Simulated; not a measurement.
# H6C3O: the cost of one run

Program: an electronic-structure code. Level of theory: DFT PBE, scalar-relativistic, plane waves, PAW, and further levels as typed in the inputs. These are calculated values, not measurements.

### Step 1. The system as given

The structure is triclinic, space group P1 (No. 1). The conventional cell has a = 12.000 Å, b = 12.000 Å, c = 14.000 Å, α = 90.00°, β = 90.00°, γ = 90.00°. C (site symmetry 1) has 3 H at 1.09 Å as nearest neighbours. C (site symmetry 1) has 1 O at 1.23 Å as nearest neighbours. O (site symmetry 1) is surrounded by 1 C at 1.23 Å. H (site symmetry 1) has 1 C at 1.09 Å as nearest neighbours. Only part of the 10 independent sites is listed.

Structure file:

```xyz
10
Lattice="14.0000 0.0000 0.0000 0.0000 12.0000 0.0000 0.0000 0.0000 12.0000" Properties=species:S:1:pos:R:3 pbc="T T T"
C     5.7705    5.8906    5.2667
C     6.9931    6.0016    6.1369
C     8.3180    6.1108    5.4318
O     6.9135    6.0030    7.3644
H     5.8418    4.9930    4.6476
H     5.6882    6.7789    4.6356
H     4.8772    5.8180    5.8933
H     9.1228    6.1849    6.1684
H     8.4809    5.2211    4.8186
H     8.3274    7.0070    4.8066
```

### Step 2. Relaxing the atoms: H6C3O in a box, no spin

Input file input.yaml:

```yaml
crystal:
  lattice:
    - [14.0, 0.0, 0.0]
    - [0.0, 12.0, 0.0]
    - [0.0, 0.0, 12.0]
  atoms:
    - { symbol: C, position: [0.4121775235, 0.4908872459, 0.4388939445] }
    - { symbol: C, position: [0.4995083944, 0.5001340198, 0.5114074085] }
    - { symbol: C, position: [0.5941405663, 0.5092308627, 0.4526484994] }
    - { symbol: O, position: [0.4938190596, 0.5002507129, 0.6136974533] }
    - { symbol: H, position: [0.4172714075, 0.4160849396, 0.3873014672] }
    - { symbol: H, position: [0.4063031901, 0.5649120591, 0.3863025467] }
    - { symbol: H, position: [0.3483716883, 0.4848373048, 0.4911066581] }
    - { symbol: H, position: [0.6516283117, 0.5154100635, 0.5140297623] }
    - { symbol: H, position: [0.6057818551, 0.4350878326, 0.4015520981] }
    - { symbol: H, position: [0.5948142286, 0.5839150604, 0.4005509885] }
  symmetry: { tolerance: 0.001 }
scf:
  occupations: { method: fixed }
output:
  forces: true
  stress: false
hamiltonian:
  xc: pbe
kpoints:
  mp_grid: { grid: [1, 1, 1] }
relax:
  f_tol: 0.005
```

Launch:

```bash
dft run input.yaml --threads 8 --pin off --max-ram 16384MiB --backend cpu --events-out ev --progress --plain --runs-dir out
```

Q: Estimate wall time and peak memory on 8 threads of Arm Neoverse V2, shared host.

About 6.4 s, with a peak of 0.95 GiB.
